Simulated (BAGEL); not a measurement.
# PBE0/def2-SVPD (density fitting with qzvpp-jkfit) run of C4H2Li2 ((LiCCH)2 ring)

Aim: the energy change on altering one bond length of C4H2Li2 ((LiCCH)2 ring) at PBE0/def2-SVPD (density fitting with qzvpp-jkfit), from 2 runs. 

Program for the calculation: BAGEL 1.2.2.

12 further runs of the same task are left out: 12 set aside as unsound or not needed.

### Step 1. The structure to begin with

C4H2Li2: 8 atoms, total charge 0, spin state singlet. The shape comes from GFN2-xTB, which is rough for such elements, and wasn't checked as a minimum.

Bond lengths: Li1–C2 2.146 Å, C2–C3 1.212 Å, C2–Li4 2.001 Å, Li1–C5 2.002 Å, Li4–C5 2.148 Å, C5–C6 1.212 Å, C3–H7 1.061 Å, C6–H8 1.061 Å. Angles: Li1–C2–C3 110.4°, Li1–C2–Li4 71.8°, C3–C2–Li4 177.7°, C2–Li1–C5 108.2°, C2–Li4–C5 108.2°, Li1–C5–Li4 71.8°, Li1–C5–C6 177.9°, Li4–C5–C6 110.2°, C2–C3–H7 174.0°, C5–C6–H8 173.8°.

### Step 2. A single-point energy at PBE0/def2-SVPD (density fitting with qzvpp-jkfit)

input.json reads:

```json
{ "bagel": [

{
  "title": "molecule",
  "basis": "def2-svpd.json",
  "df_basis": "qzvpp-jkfit",
  "angstrom": true,
  "geometry": [
    { "atom": "Li", "xyz": [       0.559100,       0.366900,      -1.018760 ] },
    { "atom": "C", "xyz": [       1.266240,       0.455480,       1.005590 ] },
    { "atom": "C", "xyz": [       2.382530,       0.925910,       1.043930 ] },
    { "atom": "Li", "xyz": [      -0.568960,      -0.343170,       1.019480 ] },
    { "atom": "C", "xyz": [      -1.272820,      -0.440190,      -1.007110 ] },
    { "atom": "C", "xyz": [      -2.378110,      -0.936180,      -1.043430 ] },
    { "atom": "H", "xyz": [       3.354530,       1.326520,       1.188390 ] },
    { "atom": "H", "xyz": [      -3.342510,      -1.355260,      -1.188090 ] }
  ]
},

{
  "title": "ks",
  "xc_func": "pbe0"
},

{
  "title": "print",
  "file": "orbitals.molden",
  "orbitals": true
}

]}
```

The basis set def2-SVPD is read from a file made from the Basis Set Exchange's data (not shown).

On the command line:

```
$ BAGEL_NUM_THREADS=1 BAGEL input.json > input.out
```

Log:

```text
* using 1 threads per process

  ===============================================================
  ===============================================================

  *** Geometry ***

  { "atom" : "Li", "xyz" : [      1.056546,      0.693341,     -1.925177 ] },
  { "atom" : "C", "xyz" : [      2.392847,      0.860732,      1.900290 ] },
  { "atom" : "C", "xyz" : [      4.502329,      1.749716,      1.972742 ] },
  { "atom" : "Li", "xyz" : [     -1.075179,     -0.648497,      1.926538 ] },
  { "atom" : "C", "xyz" : [     -2.405281,     -0.831839,     -1.903162 ] },
  { "atom" : "C", "xyz" : [     -4.493977,     -1.769124,     -1.971797 ] },
  { "atom" : "H", "xyz" : [      6.339143,      2.506759,      2.245732 ] },
  { "atom" : "H", "xyz" : [     -6.316428,     -2.561070,     -2.245165 ] },

  Number of auxiliary basis functions:      438

  Since a DF basis is specified, we compute 2- and 3-index integrals:
    o Being stored without compression. Storage requirement is 0.050 GB

  Number of basis functions:      120
  Number of electrons      :       32

    * METHOD: MOLECULE                             0.21

  *** Kohn-Sham DFT ***

    * Removing 16470 points whose weight is below 1.00e-10
    * Grid points: 102778

  === Nuclear Repulsion ===
    94.8537753966

       - DIIS with orbital gradients will be used.

  === KS iteration (pbe0 / def2-svpd.json) ===
      0       -143.04457979          0.08326995           0.43
      1       -144.74424540          0.11940969           0.42
      2       -147.86628756          0.09419088           0.42
      3       -161.78700928          0.08010980           0.42
      4       -167.65176040          0.03160923           0.42
      5       -167.08934406          0.04214094           0.42
      6       -167.08516721          0.04218748           0.43
      7       -167.68239075          0.02883453           0.43
      8       -168.14874222          0.01146541           0.42
      9       -168.23095678          0.00293510           0.43
     10       -168.23596484          0.00068447           0.43
     11       -168.23625193          0.00017486           0.43
     12       -168.23626594          0.00008894           0.42
     13       -168.23627108          0.00000889           0.42
     14       -168.23627113          0.00000365           0.42
     15       -168.23627113          0.00000318           0.42
     16       -168.23627114          0.00000042           0.42
     17       -168.23627114          0.00000021           0.42
     18       -168.23627114          0.00000005           0.42
     19       -168.23627114          0.00000003           0.43
     20       -168.23627114          0.00000001           0.42
    * SCF iteration converged.

    * Permanent dipole moment:
           (   -0.000257,    -0.002677,    -0.002590) a.u.

    * METHOD: KS                                   9.45

    * METHOD: PRINT                                0.02

  ===============================================================
```

Run time: 9.9 s. Hardware: 1 thread of Arm Neoverse V2, shared host; peak memory 0.56 GiB.

### Step 3. The distorted shape, same level

input.json reads:

```json
{ "bagel": [

{
  "title": "molecule",
  "basis": "def2-svpd.json",
  "df_basis": "qzvpp-jkfit",
  "angstrom": true,
  "geometry": [
    { "atom": "Li", "xyz": [    0.703725,    0.429747,   -0.997066 ] },
    { "atom": "C", "xyz": [    1.410865,    0.518327,    1.027284 ] },
    { "atom": "C", "xyz": [    2.527155,    0.988757,    1.065624 ] },
    { "atom": "Li", "xyz": [   -0.424335,   -0.280323,    1.041174 ] },
    { "atom": "C", "xyz": [   -1.128195,   -0.377343,   -0.985416 ] },
    { "atom": "C", "xyz": [   -2.233485,   -0.873333,   -1.021736 ] },
    { "atom": "H", "xyz": [    3.499155,    1.389367,    1.210084 ] },
    { "atom": "H", "xyz": [   -3.342510,   -1.355260,   -1.188090 ] }
  ]
},
{
  "title": "ks",
  "xc_func": "pbe0"
},
{
  "title": "print",
  "file": "orbitals.molden",
  "orbitals": true
}

]}
```

The basis set def2-SVPD is read from a file made from the Basis Set Exchange's data (not shown).

On the command line:

```
$ BAGEL_NUM_THREADS=1 BAGEL input.json > input.out
```

Log:

```text
* using 1 threads per process

  ===============================================================
  ===============================================================

  *** Geometry ***

  { "atom" : "Li", "xyz" : [      1.329848,      0.812104,     -1.884182 ] },
  { "atom" : "C", "xyz" : [      2.666148,      0.979496,      1.941285 ] },
  { "atom" : "C", "xyz" : [      4.775631,      1.868480,      2.013738 ] },
  { "atom" : "Li", "xyz" : [     -0.801877,     -0.529734,      1.967534 ] },
  { "atom" : "C", "xyz" : [     -2.131980,     -0.713075,     -1.862166 ] },
  { "atom" : "C", "xyz" : [     -4.220675,     -1.650360,     -1.930801 ] },
  { "atom" : "H", "xyz" : [      6.612445,      2.625523,      2.286727 ] },
  { "atom" : "H", "xyz" : [     -6.316428,     -2.561070,     -2.245165 ] },

  Number of auxiliary basis functions:      438

  Since a DF basis is specified, we compute 2- and 3-index integrals:
    o Being stored without compression. Storage requirement is 0.050 GB

  Number of basis functions:      120
  Number of electrons      :       32

    * METHOD: MOLECULE                             0.22

  *** Kohn-Sham DFT ***

    * Removing 16292 points whose weight is below 1.00e-10
    * Grid points: 102956

  === Nuclear Repulsion ===
    94.3143694096

       - DIIS with orbital gradients will be used.

  === KS iteration (pbe0 / def2-svpd.json) ===
      0       -143.18556315          0.08254024           0.43
      1       -144.19745444          0.11675734           0.43
      2       -147.84693610          0.09354926           0.42
      3       -160.87440614          0.07639873           0.43
      4       -167.42863083          0.03701186           0.43
      5       -168.16554852          0.00945296           0.42
      6       -168.19066427          0.00747849           0.42
      7       -168.21521265          0.00390722           0.43
      8       -168.21793904          0.00323466           0.43
      9       -168.22476564          0.00030911           0.43
     10       -168.22483266          0.00006110           0.44
     11       -168.22483498          0.00001239           0.42
     12       -168.22483507          0.00000520           0.42
     13       -168.22483508          0.00000291           0.42
     14       -168.22483509          0.00000045           0.41
     15       -168.22483509          0.00000025           0.41
     16       -168.22483509          0.00000014           0.41
     17       -168.22483509          0.00000008           0.42
     18       -168.22483509          0.00000001           0.42
     19       -168.22483509          0.00000001           0.42
     20       -168.22483509          0.00000000           0.42
    * SCF iteration converged.

    * Permanent dipole moment:
           (    0.033024,     0.011409,     0.005332) a.u.

    * METHOD: KS                                   9.41

    * METHOD: PRINT                                0.02

  ===============================================================
```

It took 9.9 s on 1 thread of Arm Neoverse V2, shared host; peak memory 0.56 GiB.

### Step 4. Results

At PBE0/def2-SVPD (density fitting with qzvpp-jkfit):

```
                                                         quantity          value
                                        first shape: total energy  -168.23627 Eh
                                       first shape: dipole moment         0.01 D
                                         first shape: HOMO energy       -7.24 eV
                                         first shape: LUMO energy       -0.51 eV
                                       first shape: HOMO–LUMO gap        6.74 eV
                                    distorted shape: total energy  -168.22484 Eh
                                   distorted shape: dipole moment         0.09 D
                                     distorted shape: HOMO energy       -7.23 eV
                                     distorted shape: LUMO energy       -0.50 eV
                                   distorted shape: HOMO–LUMO gap        6.73 eV
energy change with the C6–H8 bond stretched from 1.061 to 1.221 Å       0.311 eV
```

In words: With the C6–H8 bond stretched from 1.061 to 1.221 Å the energy rises by 0.31 eV (7.2 kcal/mol). The first shape isn't relaxed at this level, so the change isn't measured from a minimum.
